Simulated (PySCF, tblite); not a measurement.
**C₃H₁₁BGeS: geometry, infrared bands and NMR shifts**

What infrared bands and NMR shifts should C₃H₁₁BGeS (`B[CH2][GeH2][S]CC`) show?

The runs use tblite 0.8.0 and PySCF 2.14.0, with density-fitted response routines of our own; the level of theory stands in each step. All values are computed, except where a source is named. Atoms count from 0, in the outputs and in this text.

### 1 The starting structure

17 atoms, charge 0, multiplicity 1; geometry from: force field or distance geometry start.

Bonds of the start (Å): B0–C1 1.61, C1–Ge2 1.93, Ge2–S3 2.23, S3–C4 1.82, C4–C5 1.52, B0–H6 1.17, B0–H7 1.17, C1–H8 1.10, C1–H9 1.11, Ge2–H10 1.56, Ge2–H11 1.56, C4–H12 1.11, C4–H13 1.11, C5–H14 1.10, C5–H15 1.11, C5–H16 1.13.

### 2 Optimising the geometry with GFN2-xTB

What the job is given:

```
{"job": {"kind": "relax", "xc": "GFN2-xTB", "basis": "xTB"}, "charge": 0, "multiplicity": 1}
B      3.422400    -0.423500     0.873200
C      2.369000     0.674900     0.338400
Ge     0.840300    -0.340200    -0.271700
S     -0.797200    -0.383300     1.237400
C     -2.340100    -0.616700     0.306900
C     -3.002800     0.755100     0.288500
H      4.368400    -0.615800     0.217100
H      3.281100    -0.972100     1.895700
H      2.150100     1.321300     1.206100
H      2.846200     1.243900    -0.481900
H      0.212300     0.243100    -1.572300
H      1.247900    -1.817700    -0.545700
H     -2.109500    -0.946000    -0.730600
H     -3.019400    -1.349800     0.791900
H     -2.700400     1.385200    -0.562600
H     -4.094500     0.615300     0.393200
H     -2.681100     1.238200     1.255900
```

On the command line:

```console
> OMP_NUM_THREADS=1 python probes_run.py task.json out
```

The driver reads the jobs from task.json and runs them one after another.

The log of the run:

```text
step      E/eV     max force
  0    -501.25287    2.077
  1    -501.41177    1.043
  2    -501.49235    0.568
  3    -501.52340    0.467
  4    -501.56274    0.402
  5    -501.58534    0.353
  6    -501.60051    0.219
  7    -501.60823    0.202
  8    -501.61581    0.213
  9    -501.62227    0.221
 10    -501.62774    0.172
 11    -501.63222    0.171
 12    -501.63661    0.158
 13    -501.64167    0.203
 14    -501.64691    0.216
 15    -501.65089    0.149
 16    -501.65371    0.121
 17    -501.65621    0.105
 18    -501.65902    0.127
 19    -501.66268    0.165
 20    -501.66712    0.158
 21    -501.67177    0.175
 22    -501.67591    0.156
 23    -501.67973    0.147
 24    -501.68379    0.172
 25    -501.68789    0.216
 26    -501.69145    0.162
 27    -501.69421    0.126
 28    -501.69665    0.151
 29    -501.69962    0.218
 30    -501.70333    0.281
 31    -501.70697    0.235
 32    -501.70973    0.145
 33    -501.71166    0.134
 34    -501.71292    0.169
 35    -501.71513    0.195
 36    -501.71749    0.134
 37    -501.72027    0.130
 38    -501.72140    0.107
 39    -501.72338    0.108
 40    -501.72504    0.097
 41    -501.72678    0.126
 42    -501.72819    0.109
 43    -501.72962    0.083
 44    -501.73113    0.111
 45    -501.73285    0.115
 46    -501.73470    0.110
 47    -501.73631    0.098
 48    -501.73731    0.079
 49    -501.73792    0.085
 50    -501.73860    0.067
 51    -501.73956    0.058
 52    -501.74010    0.053
 53    -501.74068    0.054
 54    -501.74122    0.056
 55    -501.74213    0.072
 56    -501.74326    0.072
 57    -501.74421    0.058
 58    -501.74468    0.044
 59    -501.74492    0.037
 60    -501.74520    0.044
 61    -501.74567    0.049
 62    -501.74624    0.057
 63    -501.74674    0.044
 64    -501.74709    0.041
 65    -501.74744    0.048
 66    -501.74788    0.056
 67    -501.74834    0.058
 68    -501.74867    0.052
 69    -501.74890    0.039
 70    -501.74915    0.046
 71    -501.74950    0.074
 72    -501.74996    0.082
 73    -501.75041    0.057
 74    -501.75074    0.040
 75    -501.75097    0.035
 76    -501.75118    0.055
 77    -501.75140    0.056
 78    -501.75160    0.038
 79    -501.75181    0.035
 80    -501.75205    0.048
 81    -501.75240    0.062
 82    -501.75288    0.072
 83    -501.75341    0.052
 84    -501.75382    0.054
 85    -501.75415    0.059
 86    -501.75456    0.062
 87    -501.75526    0.085
 88    -501.75644    0.096
 89    -501.75806    0.125
 90    -501.75990    0.118
 91    -501.76169    0.083
 92    -501.76316    0.103
 93    -501.76423    0.104
 94    -501.76540    0.084
 95    -501.76646    0.060
 96    -501.76706    0.062
 97    -501.76774    0.055
 98    -501.76851    0.057
 99    -501.76910    0.046
100    -501.76958    0.044
101    -501.76987    0.051
102    -501.77002    0.031
103    -501.77011    0.036
104    -501.77020    0.025
105    -501.77027    0.021
106    -501.77034    0.019
107    -501.77044    0.025
108    -501.77060    0.031
109    -501.77086    0.038
110    -501.77124    0.051
111    -501.77172    0.054
112    -501.77225    0.058
113    -501.77281    0.066
114    -501.77347    0.058
115    -501.77420    0.065
116    -501.77484    0.058
117    -501.77489    0.136
118    -501.77599    0.068
119    -501.77671    0.054
120    -501.77809    0.070
121    -501.77884    0.056
122    -501.77950    0.054
123    -501.78011    0.050
124    -501.78064    0.055
125    -501.78096    0.029
126    -501.78110    0.024
127    -501.78119    0.018
128    -501.78125    0.019
129    -501.78132    0.016
130    -501.78139    0.022
131    -501.78144    0.022
132    -501.78149    0.017
133    -501.78152    0.011
134    -501.78155    0.012
135    -501.78159    0.011
136    -501.78163    0.013
137    -501.78166    0.015
138    -501.78169    0.013
139    -501.78172    0.010
```

Along the way: (not every step is listed)

```csv
step,energy from step 0 (eV),largest force (eV/Å)
0,0.0000,2.0768
1,-0.1589,1.0429
2,-0.2395,0.5676
3,-0.2705,0.4675
4,-0.3099,0.4024
5,-0.3325,0.3528
6,-0.3476,0.2190
7,-0.3554,0.2016
8,-0.3629,0.2128
20,-0.4143,0.1580
32,-0.4569,0.1445
44,-0.4783,0.1107
56,-0.4904,0.0722
68,-0.4958,0.0518
80,-0.4992,0.0476
92,-0.5103,0.1031
104,-0.5173,0.0253
116,-0.5220,0.0576
128,-0.5284,0.0192
134,-0.5287,0.0119
135,-0.5287,0.0109
136,-0.5288,0.0134
137,-0.5288,0.0150
138,-0.5288,0.0132
139,-0.5289,0.0102
```

Close pairs (by a distance rule), those that changed most:

```csv
bond,before (Å),after (Å),change (Å)
B0–C1,1.613,1.550,-0.064
C1–Ge2,1.934,1.997,+0.063
C5–H16,1.128,1.087,-0.041
Ge2–H11,1.557,1.524,-0.033
Ge2–H10,1.558,1.531,-0.026
C4–H12,1.113,1.091,-0.022
C4–H13,1.111,1.089,-0.022
S3–C4,1.817,1.838,+0.021
```

The next job starts from the end point, and lists it.

### 3 Infrared spectrum with GFN2-xTB

What the job is given:

```
{"job": {"kind": "ir", "xc": "GFN2-xTB", "basis": "xTB"}, "charge": 0, "multiplicity": 1}
B      3.124510    -0.589338     1.031773
C      2.601385     0.623432     0.221350
Ge     0.737725     0.192384    -0.350713
S     -0.538604    -0.313548     1.382354
C     -2.120325    -0.742184     0.549486
C     -2.939708     0.486123     0.210536
H      3.632684    -1.486107     0.477598
H      2.962248    -0.636220     2.188605
H      2.522388     1.552001     0.787375
H      3.141947     0.824927    -0.703189
H      0.175709     1.393338    -1.116718
H      0.659672    -0.961524    -1.343199
H     -1.891076    -1.328891    -0.340799
H     -2.642427    -1.373772     1.266707
H     -2.406689     1.117765    -0.499266
H     -3.888895     0.188243    -0.231541
H     -3.137541     1.065401     1.109195
```

The log of the run:

```text
mode    cm-1     km/mol
  1       6.4      0.87
  2      48.9      0.33
  3      69.7      1.11
  4      95.0      0.76
  5     147.5      0.20
  6     180.1      0.90
  7     223.8      1.95
  8     233.9      0.04
  9     318.3      1.45
 10     392.4     34.90
 11     401.7     52.88
 12     532.7     27.11
 13     573.1      3.07
 14     648.6    243.24
 15     664.2      1.06
 16     680.2    146.07
 17     788.6      5.32
 18     826.7    209.04
 19     842.0    302.88
 20     866.6     83.98
 21    1012.5     18.95
 22    1014.2      6.68
 23    1027.6      4.00
 24    1049.9     97.16
 25    1064.7     19.77
 26    1081.8      1.50
 27    1208.7    100.68
 28    1226.1      0.54
 29    1254.4     23.77
 30    1402.6      9.19
 31    1438.0      0.93
 32    1447.1      0.84
 33    1482.4      6.11
 34    1489.6      2.22
 35    1766.7    300.93
 36    1847.7    520.76
 37    2633.1    104.73
 38    2669.8    124.42
 39    2962.3     12.80
 40    2963.1     42.21
 41    2969.0     22.61
 42    2999.8      1.38
 43    3015.5     33.59
 44    3021.2     28.55
 45    3044.3     14.09
```

Which atoms move in the most intense modes:

```csv
cm⁻¹,km/mol,atoms
649,243.2,"H10 45 %, H11 18 %, H9 10 %, H8 10 %"
680,146.1,"H7 17 %, H6 16 %, H11 16 %, H9 16 %"
827,209.0,"H7 32 %, H6 31 %, B0 24 %"
842,302.9,"H11 45 %, H10 44 %"
1767,300.9,"H10 81 %, H11 18 %"
1848,520.8,"H11 81 %, H10 18 %"
2633,104.7,"H6 65 %, H7 31 %"
2670,124.4,"H7 61 %, H6 27 %, B0 11 %"
```

### 4 NMR shieldings: PBE0/pcSseg-1

The job, as its differences from that of step 3:

```diff
@@ -1,2 +1,2 @@
-{"job": {"kind": "ir", "xc": "GFN2-xTB", "basis": "xTB"}, "charge": 0, "multiplicity": 1}
+{"job": {"kind": "nmr", "xc": "PBE0", "basis": "pcSseg-1"}, "charge": 0, "multiplicity": 1}
 B      3.124510    -0.589338     1.031773
```

Method: GIAO PBE0/pcSseg-1 NMR shielding, non-relativistic, gas phase.

The log of the run:

```text
coarse grid: 61648 points
cycle   1  E = -2620.0499305305  dE = -4.188e-01  |g| = 9.452e-01  |ddm| = 3.612e+00
cycle   2  E = -2620.0056475356  dE =  4.428e-02  |g| = 1.025e+00  |ddm| = 1.229e+00
cycle   3  E = -2620.1373203127  dE = -1.317e-01  |g| = 9.573e-02  |ddm| = 8.033e-01
cycle   4  E = -2620.1390453465  dE = -1.725e-03  |g| = 2.795e-02  |ddm| = 1.293e-01
cycle   5  E = -2620.1392742903  dE = -2.289e-04  |g| = 4.424e-03  |ddm| = 3.671e-02
cycle   6  E = -2620.1392786507  dE = -4.360e-06  |g| = 1.740e-03  |ddm| = 5.230e-03
final grid: 128712 points
cycle   7  E = -2620.1392744570  dE =  2.094e-07  |g| = 2.024e-03  |ddm| = 3.756e-03
cycle   8  E = -2620.1392738489  dE =  6.081e-07  |g| = 2.523e-03  |ddm| = 3.862e-03
cycle   9  E = -2620.1392755049  dE = -1.656e-06  |g| = 2.036e-04  |ddm| = 2.158e-03
cycle  10  E = -2620.1392755147  dE = -9.821e-09  |g| = 2.350e-05  |ddm| = 2.155e-04
cycle  11  E = -2620.1392755148  dE = -1.191e-10  |g| = 4.419e-06  |ddm| = 2.099e-05
converged SCF energy = -2620.1392755148

GIAO shielding tensors (ppm)
atom      isotropic    diamagn.    paramagn.     s11        s22        s33       span
  0 B       17.227     191.135    -173.908    -61.913    -22.400    135.994    197.907
  1 C      160.702     254.553     -93.851    120.683    164.544    196.879     76.196
  2 Ge    1416.840    2760.497   -1343.657   1284.349   1382.407   1583.763    299.414
  3 S      629.243    1060.604    -431.361    470.425    542.251    875.053    404.628
  4 C      154.735     252.105     -97.370    135.969    153.610    174.626     38.658
  5 C      167.520     247.648     -80.128    148.156    168.431    185.971     37.815
  6 H       23.986      28.965      -4.979     16.414     26.118     29.426     13.012
  7 H       24.122      29.182      -5.060     16.051     25.764     30.552     14.501
  8 H       29.273      31.240      -1.967     25.129     26.838     35.851     10.722
  9 H       29.718      30.235      -0.517     25.714     26.024     37.418     11.704
 10 H       26.281      31.279      -4.998     18.973     22.868     37.001     18.029
 11 H       26.825      31.674      -4.849     20.174     22.405     37.896     17.722
 12 H       29.332      32.837      -3.505     23.683     29.105     35.208     11.525
 13 H       29.106      30.910      -1.804     22.452     27.791     37.075     14.624
 14 H       30.283      30.976      -0.693     24.780     31.547     34.523      9.742
 15 H       30.440      27.679       2.761     25.417     27.057     38.844     13.427
 16 H       30.459      29.457       1.002     26.284     28.638     36.454     10.170
```

It took 60 s on 1 thread of Intel Xeon at 2.70GHz, shared host; peak memory 0.79 GiB.

The references, computed at this level on geometries of the same kind, shield at (ppm): 1H TMS 31.72, 13C TMS 186.9, 11B BF3·OEt2 100.1, 33S CS2 504, 73Ge GeMe4 1331. Their shielding less the atom's gives the shift. The references are single molecules in the gas phase. Atoms listed in one row are averaged.

```csv
atoms,environment,σ (ppm),δ (ppm)
C4,sp3 CH2 bonded to S,154.7,32.2
C1,sp3 CH2 bonded to B and Ge,160.7,26.2
C5,methyl carbon,167.5,19.4
"H6, H7",hydrogen on a boron bonded to C,24.05,7.66
"H10, H11","hydrogen on a germanium bonded to C, S",26.55,5.16
"H12, H13",hydrogen on an sp3 CH2 bonded to S,29.22,2.50
"H8, H9",hydrogen on an sp3 CH2 bonded to B and Ge,29.50,2.22
"H14, H15, H16",hydrogen on a methyl carbon,30.39,1.32
B0,"boron bonded to C, 2 H",17.2,82.8
Ge2,"germanium bonded to C, S, 2 H",1417,-86
S3,"sulfur bonded to C, Ge",629,-126
```

Charges from the same density, by scheme (e):

```csv
atoms,Mulliken,IAO,Hirshfeld,ESP fit
B0,0.18,0.04,0.13,0.24
C1,-0.64,-0.62,-0.21,-0.29
Ge2,0.24,0.59,0.33,0.22
S3,-0.20,-0.18,-0.10,-0.32
C4,-0.37,-0.32,-0.06,0.06
C5,-0.26,-0.42,-0.12,-0.14
```

Mayer bond orders: B0–C1 1.01, C1–Ge2 0.97, Ge2–S3 1.02, S3–C4 0.99, C4–C5 1.02.

Orbitals, density, ELF and potential are computed afterwards from the orbital file.

Frontier orbitals at PBE0/pcSseg-1, with the share of their density that lies nearest to each atom:

```csv
orbital,energy (eV),lies on
HOMO,-6.82,S3 77 %
LUMO,-1.33,"B0 48 %; H6, H7 about 13 % each; Ge2 7 %"
```

ELF in a plane through or near 6 of the atoms.

Ten even steps from ' ' (0.00) to '@' (1.00):
```
                                                        
                                                        
                        ..::..                          
                      ..%%@@@@++                        
            ..::      ==@@@@@@@@..    ..                
          --%%@@**..  ++@@@@@@@@..  ##@@--              
          %%@@@@@@++::==##@@@@%%  **@@@@##....          
          **@@@@@@**++..::::**--  ##@@@@**==####..      
          ..**%%==####==**++--..  ::##%%**@@@@@@**      
          ..==##**####--**==--::  ..++++**@@@@@@##      
        ..==++++##**==::::==##====++**%%**%%@@@@==      
      ..++%%**::..::..::==####**##::##==--..----        
      ::##@@@@--..    ..==%%%%****----##==              
      ..++%%%%**::    ..++%%%%##--++@@@@@@--            
        ..::::::..      ==####++..--@@@@@@**            
                        ::++++::    ##@@%%::            
                          ....      ..--..              
                                                        
                                                        
                                                        
```
The map spans 13.0 Å across and 9.1 Å up, centred on the molecule. Atoms in the plane (x, y in Å): Ge2 (-0.7, 0.6), C4 (2.1, -0.8), H9 (-3.1, 1.4), H10 (-0.1, 2.0), H13 (2.6, -1.8), H15 (3.9, 0.3).

log10 of the density (e/Å³) in the same plane.

Ten even steps from '0' (-4.0) to '9' (2.0):
```
0000000000000000000000000000
0000000000001110000000000000
0000000000122222100000000000
0000011222233433211110000000
0000123333344554322221100000
0000134444445664334433210000
0001245665556665445554322100
0001245666567654456655442100
0002345666689854456666643200
0012345666679755456667653200
0012356665556665566666543100
0023456755455666679655432100
0023456654445566667654321000
0013455554334555566654310000
0012344443233444455653200000
0001233332223333334443100000
0000122221112222223321100000
0000011110000111111110000000
0000000000000000000000000000
0000000000000000000000000000
```
The map spans 13.0 Å across and 9.1 Å up, centred on the molecule. Atoms in the plane (x, y in Å): Ge2 (-0.7, 0.6), C4 (2.1, -0.8), H9 (-3.1, 1.4), H10 (-0.1, 2.0), H13 (2.6, -1.8), H15 (3.9, 0.3).

On the surface of density 0.002 e/bohr³ the electrostatic potential runs from -0.98 V near S3 to 1.09 V near B0.

### 5 Summary of results

```
                                                              quantity                             value
                             strongest single infrared mode (GFN2-xTB)             1848 cm⁻¹, 521 km/mol
                                          zero-point energy (GFN2-xTB)                     79.5 kcal/mol
                                13C shifts against TMS (PBE0/pcSseg-1)              32.2, 26.2, 19.4 ppm
1H shifts against TMS (PBE0/pcSseg-1, means over atoms taken as alike)  7.66, 5.16, 2.50, 2.22, 1.32 ppm
                           11B shifts against BF3·OEt2 (PBE0/pcSseg-1)                          82.8 ppm
                             73Ge shifts against GeMe4 (PBE0/pcSseg-1)                           -86 ppm
                                33S shifts against CS2 (PBE0/pcSseg-1)                          -126 ppm
                                 surface potential, least and greatest                -0.98 V and 1.09 V
```

What this shows: The optimisation took 139 steps and gained 0.529 eV; among the close pairs (by a distance rule), B0–C1 changed most, from 1.613 to 1.550 Å. No mode is imaginary among the 45: a minimum at this level. The strongest single mode, at 1848 cm⁻¹, moves mainly H11. Unscaled tight-binding wavenumbers are off by several per cent, some by more. Its intensities can rank the bands wrongly. At PBE0/pcSseg-1: Shielding is most anisotropic at S3 (span 405 ppm, paramagnetic term -431 ppm). At PBE0/pcSseg-1, counted by nearest atom on the grid, the HOMO lies on S3 77 %, the LUMO on B0 48 %; H6, H7 about 13 % each. Spin-orbit coupling is left out, which matters for shieldings and couplings at and beside the heavy atoms.
